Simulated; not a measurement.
# NiS: one geometry, two states

An SCF can end in more than one state. Here NiS, a known structure type filled with other elements, at an estimated volume, is run from each state found earlier: which lies lowest, and what else changes?

All numbers below are computed with an electronic-structure code (DFT, PBEsol, plane waves, PAW).

## (1) Geometry

Symmetry: P6_3/mmc, No. 194, hexagonal system. The conventional cell has a = 3.511 Å, b = 3.511 Å, c = 5.736 Å, α = 90.00°, β = 90.00°, γ = 120.00°. Around Ni (site symmetry -3m) lie 6 S at 2.48 Å. Around S (site symmetry -6m2) lie 6 Ni at 2.48 Å.

The coordinates stand in the input below.

The states: A, no atom with a moment over 0.3 μB (no spin polarisation); B, Ni1 up, Ni2 down (collinear spin). Each run reads its own saved solution as saved_state.

## (2) Run from state A

File input.yaml:

```yaml
crystal:
  lattice:
    - [3.510764, 0.0, 0.0]
    - [-1.755382, 3.040413, 0.0]
    - [0.0, 0.0, 5.735964]
  atoms:
    - { symbol: Ni, position: [0.0, 0.0, 0.0] }
    - { symbol: Ni, position: [0.0, 0.0, 0.5] }
    - { symbol: S, position: [0.33333, 0.66667, 0.25] }
    - { symbol: S, position: [0.66666, 0.33333, 0.75] }
kpoints:
  mp_grid: { grid: [8, 8, 4], shift: [0, 0, 0] }
magnetization:
  spin_polarized: false
scf:
  occupations: { method: tetrahedron }
  lower_state_search: "off"
  max_iter: 200
hamiltonian:
  pseudopotentials: { kind: paw }
  xc: pbesol
basis:
  ecutwfc: 420
  fft_grid_basis: typed
output:
  forces: true
  stress: true
  eigenvalues: true
  bader: true
  populations: true
  elf: true
  write_potential: true
  volumetric_format: npy
  dos:
    e_range: [-12, 8]
    de: 0.05
    projected: { site_lists: { Ni: [Ni], S: [S] } }
checkpoint:
  read: saved_state
```

## (4) State B: the run

Changes to input.yaml since step 2:

```diff
@@ -6,4 +6,4 @@
   atoms:
-    - { symbol: Ni, position: [0.0, 0.0, 0.0] }
-    - { symbol: Ni, position: [0.0, 0.0, 0.5] }
+    - { symbol: Ni, position: [0.0, 0.0, 0.0], spin: 2.0 }
+    - { symbol: Ni, position: [0.0, 0.0, 0.5], spin: -2.0 }
     - { symbol: S, position: [0.33333, 0.66667, 0.25] }
@@ -12,4 +12,18 @@
   mp_grid: { grid: [8, 8, 4], shift: [0, 0, 0] }
+  band_path:
+    path:
+      - [0.0, 0.0, 0.0]
+      - [0.5, 0.0, 0.0]
+      - [0.33333333, 0.33333333, 0.0]
+      - [0.0, 0.0, 0.0]
+      - [0.0, 0.0, 0.5]
+      - [0.5, 0.0, 0.5]
+      - [0.33333333, 0.33333333, 0.5]
+      - [0.0, 0.0, 0.5]
+      - [0.5, 0.0, 0.5]
+      - [0.5, 0.0, 0.0]
+      - [0.33333333, 0.33333333, 0.5]
+    npoints: 6
 magnetization:
-  spin_polarized: false
+  spin_polarized: true
 scf:
```

(Steps that only read results are left out.)

Before running it: what results should come out? Wanted: for each run, free energy; largest site moment; size of the net moment; gap; pressure; largest force.

**Answer**, as computed:

| state | free energy (meV/atom) | largest site moment (μB) | size of the net moment (μB/cell) | gap (eV) | pressure (GPa) | largest force (eV/Å) | SCF cycles |
| --- | --- | --- | --- | --- | --- | --- | --- |
| A | 5.7 | – | – | metal | -18.8 | 0.00 | 8 |
| B | 0.0 | 0.72 | 0.00 | metal | -16.9 | 0.00 | 16 |

**Reading.** State B wins by 5.7 meV per atom over A. At the same volume their pressures differ by 1.8 GPa, the state with the larger moments having the higher pressure, so it wants the larger volume. Not all runs allow spin: where it is off, the gap in energy is mostly the cost of forbidding moments, not two ends of one search.

Keep in mind: empty levels are not fully converged; forces and stress under tetrahedra may miss the slope of the energy.

Time and hardware: of two timed runs behind this (inputs of 4 atoms), the shorter took 54 s of wall time and the longer 89 s, on one thread (processor not recorded). The program was a development build.
